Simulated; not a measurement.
# Ac2C: the cost of one run

Method: DFT PBEsol, scalar-relativistic, plane waves, PAW.

4 further runs of the same task are left out: 2 that didn't finish, 2 set aside as unsound or not needed.

### 1 The starting structure

The structure is trigonal, space group P-3m1 (No. 164). Conventional cell: a = 4.109 Å, b = 4.109 Å, c = 6.629 Å, α = 90.00°, β = 90.00°, γ = 120.00°. Around Ac (site symmetry 3m) lie 3 C at 2.90 Å. Around C (site symmetry -3m) lie 6 Ac at 2.90 Å.

Structure file:

```
Ac C
1.0
     4.10898    0.00000    0.00000
    -2.05449    3.55848    0.00000
     0.00000    0.00000    6.62863
Ac C
2 1
Direct
  0.33333 0.66667 0.25200
  0.66667 0.33333 0.74800
  0.00000 0.00000 0.00000
```

### 2 The first run (PBEsol, 6×6×4 mesh)

The input, input.yaml:

```yaml
crystal:
  lattice:
    - [4.108978134, 0.0, 0.0]
    - [-2.0544890669, 3.5584794476, 0.0]
    - [0.0, 0.0, 6.6286345368]
  atoms:
    - { symbol: Ac, position: [0.3333333333, 0.6666666667, 0.252] }
    - { symbol: Ac, position: [0.6666666667, 0.3333333333, 0.748] }
    - { symbol: C, position: [0.0, 0.0, 0.0] }
basis:
  ecutwfc: 600
  ecutrho_ratio: 5
kpoints:
  mp_grid: { grid: [6, 6, 4] }
hamiltonian:
  xc: pbesol
scf:
  occupations: { method: gaussian, width: 0.05 }
output:
  forces: true
  stress: true
  eigenvalues: true
```

Q: Estimate wall time and peak memory on 4 threads of an Arm CPU, shared host.

About 3.8 s, with a peak of 0.63 GiB.
